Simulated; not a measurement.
# SrMnO3 (Pm-3m): seeking the equilibrium cell, part 2 of 4

Aim: the volume at which the pressure of SrMnO3 (Pm-3m) vanishes.

The steps go on from the part before.

### Step 4. A new volume, run 3

Contents of input.yaml:

```yaml
crystal:
  lattice:
    - [3.8352357868, 0.0, 0.0]
    - [0.0, 3.8352357868, 0.0]
    - [0.0, 0.0, 3.8352357868]
  atoms:
    - { symbol: Sr, position: [0.5, 0.5, 0.5] }
    - { symbol: Mn, position: [0.0, 0.0, 0.0], spin: 2.61 }
    - { symbol: O, position: [0.5, 0.0, 0.0] }
    - { symbol: O, position: [0.0, 0.5, 0.0] }
    - { symbol: O, position: [0.0, 0.0, 0.5] }
basis:
  ecutwfc: 420
  ecutrho_ratio: 4
kpoints:
  mp_grid: { grid: [6, 6, 6] }
hamiltonian:
  xc: pbe
scf:
  occupations: { method: gaussian, width: 0.05 }
output:
  forces: true
  stress: true
  eigenvalues: true
  populations: true
magnetization:
  spin_polarized: true
```

Command:

```console
$ dft run input.yaml --threads 4 --pin off --max-ram 10240MiB --backend cpu --events-out ev --progress --plain --runs-dir out
```

The log of the run:

```text
Warning: RAYON_NUM_THREADS=4 ignored (pool sized by the plan → 4); use --threads N
Engine: dft, x86_64-unknown-linux-gnu
Pseudopotentials: kind: paw
Pseudopotential: Sr, paw, valence charge 10, recommended cutoff 420 eV (normal), Sr.paw
Pseudopotential: Mn, paw, valence charge 15, recommended cutoff 420 eV (normal), Mn.paw
Pseudopotential: O, paw, valence charge 6, recommended cutoff 420 eV (normal), O.paw
Functional definition: PBE
  parameter kappa = 0.804
  parameter beta = 0.06672455060314922
  exchange = pbe_x(kappa = kappa, mu = beta*pi^2/3)
  correlation = pbe_c(beta = beta)
Crystal: 5 atoms, lattice volume = 56.413 Å³
Basis set: ecut = 420 eV, 1141 PW (Γ), exchange–correlation on 54×54×54 points (8 copies of the dense FFT grid, shifted against one another)
Bands: 28, of which v1, the nominal top of the filled ones, is band 22 counted from 1 (21 counted from 0)
Symmetry: 48 space group operations
Space group: Pm-3m (ITA 221), of the structure as read, at distance tolerance 3.8e-5 Å
Magnetic group: BNS 221.92 (UNI 1594), of the structure as read, at distance tolerance 3.8e-5 Å
k-points: 20 of 216
Non-local potential: Sr, projectors of the file, l = 0: 3, l = 1: 2, l = 2: 2
Non-local potential: Mn, projectors of the file, l = 0: 3, l = 1: 2, l = 2: 3, l = 3: 1
Non-local potential: O, projectors of the file, l = 0: 2, l = 1: 2, l = 2: 1
PAW form: soft (Blöchl's): semilocal exchange-correlation on the pseudo side does not see the compensation charge
PAW one-centre angular grid: Sr, 110 points (default); XC on 64 Gauss nodes
PAW one-centre angular grid: Mn, 590 points (default); XC on 64 Gauss nodes
PAW one-centre angular grid: O, 110 points (default); XC on 64 Gauss nodes
Initial density: superposition of atomic densities (chi_scale 0.1, normalization cell, long waves kept (reshape's long-wave potential 0.00 eV rms))
Starting moments: Σ|m| = 2.61 μB on 1 of 5 sites
Initial wavefunctions: pseudopotential atomic-orbital guess
Functional: x = pbe(κ = 0.804, μ = 0.2195149727645171), c = pbe(β = 0.06672455060314922)
SCF iter   1: F=—  HF=-9149.411397 eV  |F-HF|=—  |Δ(HF+E_count)|=         —  Δρ=5.44e-2 (↑5.44e-2 ↓3.80e-2)  dr2=1.55e0  dr2_m=6.38e-1  M=3.000 μB ∫|m|=3.152 μB  β_m=0.30  ethr=3.10e-3  ⟨swp⟩=7.2  Hψ=5369  notcnv=0
Mixer restart at iter 1: flushing history
preconditioner: auto → Kerker (q_TF=auto, 2.608 Å⁻¹)  [metal: Δε(μ)=0.050 eV  Ē_g=12.411 eV  σ=0.050 eV  W_gap=0.50  n_scr=18 (ndim 8)  ℏωp=28.4 eV  f_vac=0.000  D(μ)=1.94/eV (n_scr^D=18)]
spin=Collinear: Kerker preconditioning applied to the charge; magnetization (m = ρ↑ − ρ↓) channel mixes plain (no charge-response kernel on spin).
SCF iter   2: F=—  HF=-9149.181043 eV  |F-HF|=—  |Δ(HF+E_count)|=   2.30e-1  Δρ=3.83e-2 (↑3.83e-2 ↓2.64e-2)  dr2=8.62e-1  dr2_m=3.16e-1  M=3.000 μB ∫|m|=3.154 μB  β_m=0.65  ethr=3.10e-3  ⟨swp⟩=2.1  Hψ=1620  notcnv=0  defer=69
SCF iter   3: F=—  HF=-9149.093762 eV  |F-HF|=—  |Δ(HF+E_count)|=   8.73e-2  Δρ=7.05e-3 (↑4.92e-3 ↓7.05e-3)  dr2=8.06e-2  dr2_m=2.99e-3  M=3.001 μB ∫|m|=3.153 μB  β_m=0.71  ethr=2.00e-3  ⟨swp⟩=2.6  Hψ=2053  notcnv=0  defer=76
SCF iter   4: F=—  HF=-9149.107172 eV  |F-HF|=—  |Δ(HF+E_count)|=   1.34e-2  Δρ=4.87e-3 (↑4.87e-3 ↓2.77e-3)  dr2=1.69e-2  dr2_m=3.22e-3  M=3.000 μB ∫|m|=3.141 μB  β_m=0.85  ethr=1.87e-4  ⟨swp⟩=3.4  Hψ=2377  notcnv=0  defer=75
SCF iter   5: F=—  HF=-9149.108833 eV  |F-HF|=—  |Δ(HF+E_count)|=   1.66e-3  Δρ=2.43e-3 (↑2.43e-3 ↓1.75e-3)  dr2=7.36e-3  dr2_m=1.13e-4  M=3.004 μB ∫|m|=3.142 μB  β_m=0.73  ethr=3.94e-5  ⟨swp⟩=2.0  Hψ=2140  notcnv=0  defer=76
SCF iter   6: F=—  HF=-9149.107012 eV  |F-HF|=—  |Δ(HF+E_count)|=   1.82e-3  Δρ=4.03e-4 (↑3.37e-4 ↓4.03e-4)  dr2=2.04e-4  dr2_m=4.63e-6  M=3.001 μB ∫|m|=3.135 μB  β_m=0.86  ethr=1.71e-5  ⟨swp⟩=2.0  Hψ=2079  notcnv=0  defer=76
SCF iter   7: F=—  HF=-9149.107239 eV  |F-HF|=—  |Δ(HF+E_count)|=   2.27e-4  Δρ=2.54e-4 (↑2.08e-4 ↓2.54e-4)  dr2=1.04e-4  dr2_m=9.19e-7  M=3.001 μB ∫|m|=3.135 μB  β_m=0.93  ethr=4.73e-7  ⟨swp⟩=2.6  Hψ=1779  notcnv=0  defer=76
SCF iter   8: F=—  HF=-9149.107255 eV  |F-HF|=—  |Δ(HF+E_count)|=   1.60e-5  Δρ=4.52e-5 (↑4.52e-5 ↓3.37e-5)  dr2=2.26e-6  dr2_m=3.03e-8  M=3.001 μB ∫|m|=3.135 μB  β_m=0.97  ethr=2.43e-7  ⟨swp⟩=2.5  Hψ=1789  notcnv=0  defer=76
SCF iter   9: F=—  HF=-9149.106567 eV  |F-HF|=—  |Δ(HF+E_count)|=   6.88e-4  Δρ=4.82e-5 (↑4.82e-5 ↓3.27e-5)  dr2=2.60e-6  dr2_m=6.69e-8  M=3.001 μB ∫|m|=3.135 μB  β_m=0.97  ethr=5.27e-9  ⟨swp⟩=2.1  Hψ=2023  notcnv=0  defer=76
SCF iter  10: F=—  HF=-9149.106567 eV  |F-HF|=—  |Δ(HF+E_count)|=   9.38e-8  Δρ=1.02e-5 (↑7.99e-6 ↓1.02e-5)  dr2=1.36e-7  dr2_m=3.13e-9  M=3.001 μB ∫|m|=3.135 μB  β_m=0.91  ethr=5.27e-9  ⟨swp⟩=2.4  Hψ=1845  notcnv=0  defer=76
SCF iter  11: F=—  HF=-9149.106567 eV  |F-HF|=—  |Δ(HF+E_count)|=   5.94e-9  Δρ=4.70e-6 (↑4.12e-6 ↓4.70e-6)  dr2=3.81e-8  dr2_m=2.58e-10  M=3.001 μB ∫|m|=3.135 μB  β_m=0.96  ethr=3.17e-10  ⟨swp⟩=1.0  Hψ=1120  notcnv=0  defer=76
SCF iter  12: F=-9149.106567 eV  HF=-9149.106567 eV  |F-HF|=7.64e-11  |Δ(HF+E_count)|=  6.11e-10  Δρ=3.13e-7 (↑2.85e-7 ↓3.13e-7)  dr2=1.14e-10  dr2_m=1.04e-12  M=3.001 μB ∫|m|=3.135 μB  ethr=8.86e-11  ⟨swp⟩=8.0  Hψ=4181  notcnv=0
SCF 1 converged in 12 iterations: F = -9149.106567 eV  dr2 = 1.14e-10
SCF converged after 12 iterations
Magnetization: 3.0010 μB (23.0005 up, 19.9995 down)
Absolute magnetization: 3.1492 μB (∫|ρ↑−ρ↓|, with the PAW one-centre terms)
Spin contamination: 0.0450 ħ² per cell (⟨S²⟩ above its minimum at these occupations)
Per-site moments (μB) at R_I (Å): [(0.008753594016398978, 1.1186675083219368), (2.371993602282644, 0.7910173810275001), (0.07939268024285741, 0.7910173810275001), (0.07939268024285681, 0.7910173810275001), (0.0793926802428568, 0.7910173810275001)]
Free energy (F): -9149.106567 eV
Harris-Foulkes:  -9149.106567 eV  (|F-HF|=7.64e-11)
Internal energy: -9149.103788 eV  (E = F + TS)
E sigma→0 (E₀):  -9149.105177 eV
Entropy (-TS):   -0.002779 eV (-0.556 meV/atom)
Fermi energy:    10.625392 eV
--- Per-component energies (eV) ---
  E_band       = -307.873185
  E_kinetic    = 1073.096686
  E_local      = -3758.204336  (includes V_loc(G=0)·N_el)
  E_nonlocal   = 583.588379
  E_hartree    = 1411.432603
  E_xc         = -510.115397
  E_vxc        = -592.459762  (∫ρ·V_xc dr)
  E_paw        = -4463.796214  (= ΣΔE_a)
  E_vpaw       = -436.766884  (= ΣTr[D̂ρ^β])
  E_aug_tail   = 0.007293  (compensation charges beyond the density's cutoff)
  E_ewald      = -3485.112801
  E_smearing   = -0.002779  (= −TS)
  E_closure    = -0.000000  (closes the sum)
  Σ components = -9149.106567   (vs F -9149.106567, Δ=0.00e0)
--- Forces (eV/Å), atoms counted from 1 ---
  atom   1  Sr    -0.00000000     0.00000000     0.00000000
  atom   2  Mn    -0.00000000    -0.00000000     0.00000000
  atom   3  O      0.00000000    -0.00000000     0.00000000
  atom   4  O      0.00000000     0.00000000     0.00000000
  atom   5  O      0.00000000    -0.00000000     0.00000000
  max |Σ_I F_I| component: 1.66e-29 eV/Å
--- Stress (GPa, compression-positive) ---
       -0.004210      -0.000000       0.000000
        0.000000      -0.004210       0.000000
        0.000000       0.000000      -0.004210
  P = ⅓ Tr σ = -0.0042 GPa (-0.042 kbar)
--- Band table (eV; the first three rows and the last of 40) ---
  k-point 0 ↑: bands = ["-70.7624", "-39.4492", "-39.4492", "-39.4492", "-21.9164", "-7.6558", "-6.2386", "-6.2386", "-3.9344", "-3.9344", "-3.9344", "6.6336", "6.6336", "6.6336", "8.1746", "8.1746", "8.1746", "9.0855", "9.0855", "9.0855", "9.8656", "9.8656", "9.8656", "10.2865", "10.2865", "16.1183", "16.1183", "17.1798"]
[... 3 lines left out ...]
--- Löwdin populations: 5 sites ---
  site symbol       q [e]    m [muB]
     0     Sr      8.2813     0.0138
     1     Mn     13.7069     2.5964
     2      O      6.8892     0.1210
     3      O      6.8892     0.1210
     4      O      6.8892     0.1210
  spilling = 0.008004 (of n_electrons = 43.000000)
```

Wall time 3.7 s (4 threads of Intel Xeon at 2.70GHz, shared host); peak memory 0.42 GiB.

Result: volume 11.283 Å³/atom, pressure 0.00 GPa, metallic, moments in the atoms' spheres Mn 2.37; O 0.08 μB.

### Step 5. Another level, run 4

Changes to input.yaml since step 4:

```diff
@@ -7,3 +7,3 @@
     - { symbol: Sr, position: [0.5, 0.5, 0.5] }
-    - { symbol: Mn, position: [0.0, 0.0, 0.0], spin: 2.61 }
+    - { symbol: Mn, position: [0.0, 0.0, 0.0], spin: 3.0 }
     - { symbol: O, position: [0.5, 0.0, 0.0] }
@@ -12,8 +12,8 @@
 basis:
-  ecutwfc: 420
+  ecutwfc: 500
   ecutrho_ratio: 4
 kpoints:
-  mp_grid: { grid: [6, 6, 6] }
+  mp_grid: { grid: [8, 8, 8] }
 hamiltonian:
-  xc: pbe
+  xc: r2scan
 scf:
```

Command:

```console
$ dft run input.yaml --threads 4 --pin off --max-ram 10240MiB --backend cpu --events-out ev --progress --plain --runs-dir out
```

The log of the run:

```text
Warning: RAYON_NUM_THREADS=4 ignored (pool sized by the plan → 4); use --threads N
[... 2 set-up lines as earlier in the session ...]
Pseudopotential: Sr, paw, valence charge 10, recommended cutoff 500 eV (meta_gga), Sr.paw
Pseudopotential: Mn, paw, valence charge 15, recommended cutoff 500 eV (meta_gga), Mn.paw
Pseudopotential: O, paw, valence charge 6, recommended cutoff 500 eV (meta_gga), O.paw
Functional definition: r2SCAN
  parameter k0 = 0.174
  parameter k1 = 0.065
  parameter a1 = 4.9479
  exchange = r2scan_x(k0 = k0, k1 = k1, a1 = a1)
  correlation = r2scan_c
Crystal: 5 atoms, lattice volume = 56.413 Å³
Basis set: ecut = 500 eV, 1365 PW (Γ), exchange–correlation on 120×120×120 points (64 copies of the dense FFT grid, shifted against one another)
Bands: 28, of which v1, the nominal top of the filled ones, is band 22 counted from 1 (21 counted from 0)
[... 2 set-up lines as earlier in the session ...]
Magnetic group: BNS 221.92 (UNI 1594), of the structure as read, at distance tolerance 3.8e-5 Å
k-points: 35 of 512
[... 4 set-up lines as earlier in the session ...]
PAW frozen core: Sr, regenerated for the run's functional (the file was generated under x = pbe(κ = 0.804, μ = 0.2195149727645171), c = pbe(β = 0.06672455060314922))
PAW frozen core: Mn, regenerated for the run's functional (the file was generated under x = pbe(κ = 0.804, μ = 0.2195149727645171), c = pbe(β = 0.06672455060314922))
PAW frozen core: O, regenerated for the run's functional (the file was generated under x = pbe(κ = 0.804, μ = 0.2195149727645171), c = pbe(β = 0.06672455060314922))
PAW one-centre angular grid: Sr, 302 points (default); XC on 160 Gauss nodes
PAW one-centre angular grid: Mn, 590 points (default); XC on 160 Gauss nodes
PAW one-centre angular grid: O, 302 points (default); XC on 160 Gauss nodes
[... 1 set-up line as earlier in the session ...]
Starting moments: Σ|m| = 3 μB on 1 of 5 sites
[... 1 set-up line as earlier in the session ...]
Functional: x = r2scan, c = r2scan; τ floored in thin density (d = 2e-4 eV/Å³)
iter 1 solved again at ethr=2.95e-3 eV; its pass at ethr=3.10e-3 eV (dr2=1.27e0 eV) is discarded
SCF iter   1: F=—  HF=-9169.452397 eV  |F-HF|=—  |Δ(HF+E_count)|=         —  Δρ=4.87e-2 (↑4.87e-2 ↓3.34e-2)  dr2=1.33e0  dr2_τ=4.80e-2  dr2_m=4.43e-1  M=3.000 μB ∫|m|=3.289 μB  β_m=1.00  ethr=2.95e-3  ⟨swp⟩=1.9  Hψ=12357  notcnv=0
Mixer restart at iter 1: flushing history
preconditioner: auto → Kerker (q_TF=auto, 2.608 Å⁻¹)  [metal: Δε(μ)=0.018 eV  Ē_g=13.355 eV  σ=0.050 eV  W_gap=0.20  n_scr=18 (ndim 8)  ℏωp=28.4 eV  f_vac=0.000  D(μ)=3.26/eV (n_scr^D=26)]
spin=Collinear: Kerker preconditioning applied to the charge; magnetization (m = ρ↑ − ρ↓) channel mixes plain (no charge-response kernel on spin).
SCF iter   2: F=—  HF=-9169.667749 eV  |F-HF|=—  |Δ(HF+E_count)|=   2.15e-1  Δρ=2.41e-2 (↑2.41e-2 ↓2.12e-2)  dr2=7.74e-1  dr2_τ=1.12e-2  dr2_m=1.11e-2  M=3.010 μB ∫|m|=3.306 μB  β_m=1.00  ethr=2.95e-3  ⟨swp⟩=2.0  Hψ=4240  notcnv=0  defer=122  κ⁻¹=1.0e0(r=1)
SCF iter   3: F=—  HF=-9169.749861 eV  |F-HF|=—  |Δ(HF+E_count)|=   8.21e-2  Δρ=1.53e-2 (↑1.46e-2 ↓1.53e-2)  dr2=3.91e-1  dr2_τ=5.65e-3  dr2_m=2.81e-3  M=3.085 μB ∫|m|=3.336 μB  β_m=1.00  ethr=1.80e-3  ⟨swp⟩=2.1  Hψ=2433  notcnv=0  defer=137  κ⁻¹=1.2e-1(r=2)
SCF iter   4: F=—  HF=-9169.900998 eV  |F-HF|=—  |Δ(HF+E_count)|=   1.51e-1  Δρ=6.11e-3 (↑4.62e-3 ↓6.11e-3)  dr2=4.63e-2  dr2_τ=8.16e-4  dr2_m=5.89e-3  M=3.090 μB ∫|m|=3.307 μB  β_m=1.00  ethr=9.08e-4  ⟨swp⟩=2.6  Hψ=3969  notcnv=0  defer=139  κ⁻¹=2.9e-2(r=3)
SCF iter   5: F=—  HF=-9169.895840 eV  |F-HF|=—  |Δ(HF+E_count)|=         —  Δρ=3.87e-3 (↑3.44e-3 ↓3.87e-3)  dr2=1.73e-2  dr2_τ=4.07e-4  dr2_m=6.37e-4  M=3.090 μB ∫|m|=3.284 μB  β_m=1.00  ethr=1.08e-4  ⟨swp⟩=2.3  Hψ=4122  notcnv=0  defer=135
Mixer restart at iter 5: flushing history
SCF iter   6: F=—  HF=-9169.899835 eV  |F-HF|=—  |Δ(HF+E_count)|=   3.99e-3  Δρ=2.73e-3 (↑2.66e-3 ↓2.73e-3)  dr2=1.12e-2  dr2_τ=2.19e-4  dr2_m=3.58e-5  M=3.090 μB ∫|m|=3.281 μB  β_m=1.00  ethr=4.01e-5  ⟨swp⟩=1.5  Hψ=2060  notcnv=0  defer=135  κ⁻¹=1.0e0(r=1)
SCF iter   7: F=—  HF=-9169.906494 eV  |F-HF|=—  |Δ(HF+E_count)|=   6.66e-3  Δρ=9.25e-4 (↑8.96e-4 ↓9.25e-4)  dr2=2.05e-3  dr2_τ=2.36e-5  dr2_m=2.28e-5  M=3.090 μB ∫|m|=3.277 μB  β_m=1.00  ethr=2.60e-5  ⟨swp⟩=2.0  Hψ=3755  notcnv=0  defer=135  κ⁻¹=3.7e-2(r=2)
SCF iter   8: F=—  HF=-9169.906507 eV  |F-HF|=—  |Δ(HF+E_count)|=   1.31e-5  Δρ=4.87e-4 (↑4.78e-4 ↓4.87e-4)  dr2=3.92e-4  dr2_τ=8.04e-6  dr2_m=1.50e-6  M=3.090 μB ∫|m|=3.278 μB  β_m=1.00  ethr=4.77e-6  ⟨swp⟩=2.0  Hψ=3579  notcnv=0  defer=135  κ⁻¹=1.2e-2(r=3)
SCF iter   9: F=—  HF=-9169.906614 eV  |F-HF|=—  |Δ(HF+E_count)|=   1.07e-4  Δρ=2.62e-4 (↑2.62e-4 ↓2.59e-4)  dr2=6.43e-5  dr2_τ=2.54e-6  dr2_m=1.64e-6  M=3.090 μB ∫|m|=3.278 μB  β_m=1.00  ethr=9.12e-7  ⟨swp⟩=2.0  Hψ=3646  notcnv=0  defer=135  κ⁻¹=1.2e-3(r=4)
SCF iter  10: F=—  HF=-9169.906766 eV  |F-HF|=—  |Δ(HF+E_count)|=   1.53e-4  Δρ=1.47e-4 (↑1.47e-4 ↓1.47e-4)  dr2=3.33e-5  dr2_τ=6.63e-7  dr2_m=2.34e-8  M=3.090 μB ∫|m|=3.278 μB  β_m=1.00  ethr=1.50e-7  ⟨swp⟩=2.0  Hψ=3363  notcnv=0  defer=135  κ⁻¹=4.5e-4(r=5)
SCF iter  11: F=—  HF=-9169.906800 eV  |F-HF|=—  |Δ(HF+E_count)|=   3.39e-5  Δρ=4.15e-5 (↑4.09e-5 ↓4.15e-5)  dr2=2.97e-6  dr2_τ=5.50e-8  dr2_m=9.40e-8  M=3.090 μB ∫|m|=3.277 μB  β_m=1.00  ethr=7.74e-8  ⟨swp⟩=2.0  Hψ=3397  notcnv=0  defer=135  κ⁻¹=9.9e-5(r=6)
SCF iter  12: F=—  HF=-9169.906800 eV  |F-HF|=—  |Δ(HF+E_count)|=   1.63e-7  Δρ=3.89e-5 (↑3.60e-5 ↓3.89e-5)  dr2=1.09e-6  dr2_τ=6.61e-8  dr2_m=1.09e-8  M=3.090 μB ∫|m|=3.277 μB  β_m=1.00  ethr=6.90e-9  ⟨swp⟩=2.7  Hψ=3398  notcnv=0  defer=135  κ⁻¹=2.5e-5(r=7)
SCF iter  13: F=—  HF=-9169.906806 eV  |F-HF|=—  |Δ(HF+E_count)|=   5.63e-6  Δρ=1.66e-5 (↑1.56e-5 ↓1.66e-5)  dr2=3.58e-7  dr2_τ=8.26e-9  dr2_m=5.01e-9  M=3.090 μB ∫|m|=3.277 μB  β_m=1.00  ethr=2.54e-9  ⟨swp⟩=2.0  Hψ=3407  notcnv=0  defer=135  κ⁻¹=5.6e-6(r=8)
SCF iter  14: F=—  HF=-9169.906806 eV  |F-HF|=—  |Δ(HF+E_count)|=   3.84e-7  Δρ=1.06e-5 (↑1.06e-5 ↓6.86e-6)  dr2=9.46e-8  dr2_τ=1.99e-9  dr2_m=4.12e-9  M=3.090 μB ∫|m|=3.277 μB  β_m=1.00  ethr=8.33e-10  ⟨swp⟩=2.0  Hψ=3314  notcnv=0  defer=135  κ⁻¹=3.7e-6(r=8)
SCF iter  15: F=-9169.906806 eV  HF=-9169.906806 eV  |F-HF|=1.07e-8  |Δ(HF+E_count)|=   3.32e-8  Δρ=4.26e-6 (↑4.26e-6 ↓3.84e-6)  dr2=3.44e-8  dr2_τ=3.11e-10  dr2_m=7.12e-10  M=3.090 μB ∫|m|=3.277 μB  ethr=2.20e-10  ⟨swp⟩=9.5  Hψ=9074  notcnv=0
SCF 1 converged in 15 iterations: F = -9169.906806 eV  dr2 = 3.44e-8
this state was not tested for a lower state beside it, because the mixer in use, unlike msr1, does not test its closes by its own steps (another_mixer; see scf.mixing.algorithm and scf.lower_state_search)
SCF converged after 15 iterations
Magnetization: 3.0898 μB (23.0449 up, 19.9551 down)
Absolute magnetization: 3.2941 μB (∫|ρ↑−ρ↓|, with the PAW one-centre terms)
Spin contamination: 0.0498 ħ² per cell (⟨S²⟩ above its minimum at these occupations)
Per-site moments (μB) at R_I (Å): [(0.004556050085964513, 1.1186675083219368), (2.515629367267763, 0.7910173810275001), (0.07466466061397148, 0.7910173810275001), (0.07466466061397135, 0.7910173810275001), (0.07466466061397105, 0.7910173810275001)]
Free energy (F): -9169.906806 eV
Harris-Foulkes:  -9169.906806 eV  (|F-HF|=1.07e-8)
Internal energy: -9169.906248 eV  (E = F + TS)
E sigma→0 (E₀):  -9169.906527 eV
Entropy (-TS):   -0.000558 eV (-0.112 meV/atom)
Fermi energy:    10.173262 eV
--- Per-component energies (eV) ---
  E_band       = -352.677760
  E_kinetic    = 1075.578009
  E_local      = -3755.609502  (includes V_loc(G=0)·N_el)
  E_nonlocal   = 582.094581
  E_hartree    = 1409.558811
  E_xc         = -495.608369
  E_vxc        = -658.387193  (∫ρ·V_xc dr)
  E_paw        = -4500.285246  (= ΣΔE_a)
  E_vpaw       = -455.887087  (= ΣTr[D̂ρ^β])
  E_aug_tail   = 0.003171  (compensation charges beyond the density's cutoff)
  E_vtau       = 40.418605  (kinetic-family band-sum trace: ∫τ·v_τ [+ j·A + Jᵃ·Aᵃ] dr)
  E_ewald      = -3485.112801
  E_core_change = -0.524902  (= ΣΔE_core)
  E_smearing   = -0.000558  (= −TS)
  E_closure    = -0.000000  (closes the sum)
  Σ components = -9169.906806   (vs F -9169.906806, Δ=0.00e0)
--- Forces (eV/Å), atoms counted from 1 ---
  atom   1  Sr     0.00000000    -0.00000000     0.00000000
  atom   2  Mn    -0.00000000     0.00000000     0.00000000
  atom   3  O      0.00000000    -0.00000000    -0.00000000
  atom   4  O      0.00000000     0.00000000    -0.00000000
  atom   5  O      0.00000000     0.00000000     0.00000000
  max |Σ_I F_I| component: 4.63e-29 eV/Å
--- Stress (GPa, compression-positive) ---
       -4.350627      -0.000000       0.000000
       -0.000000      -4.350627       0.000000
        0.000000       0.000000      -4.350627
  P = ⅓ Tr σ = -4.3506 GPa (-43.506 kbar)
--- Band table (eV; the first three rows and the last of 70) ---
  k-point 0 ↑: bands = ["-74.6438", "-42.0790", "-42.0790", "-42.0790", "-23.2532", "-8.9810", "-7.5887", "-7.5887", "-4.6548", "-4.6548", "-4.6548", "6.2509", "6.2509", "6.2509", "7.0376", "7.0376", "7.0376", "8.6411", "8.6411", "8.6411", "9.5191", "9.5191", "9.5191", "10.0457", "10.0457", "16.4025", "16.4025", "17.7127"]
[... 3 lines left out ...]
--- Löwdin populations: 5 sites ---
  site symbol       q [e]    m [muB]
     0     Sr      8.2680     0.0105
     1     Mn     13.5822     2.7281
     2      O      6.9382     0.1091
     3      O      6.9382     0.1091
     4      O      6.9382     0.1091
  spilling = 0.007797 (of n_electrons = 43.000000)
```

Run time: 12 s. Hardware: 4 threads of Intel Xeon at 2.70GHz, shared host; peak memory 0.61 GiB.

In short: volume 11.283 Å³/atom, pressure -4.35 GPa, metallic, moments in the atoms' spheres Mn 2.52; O 0.07 μB.

[end of part 2 of 4]
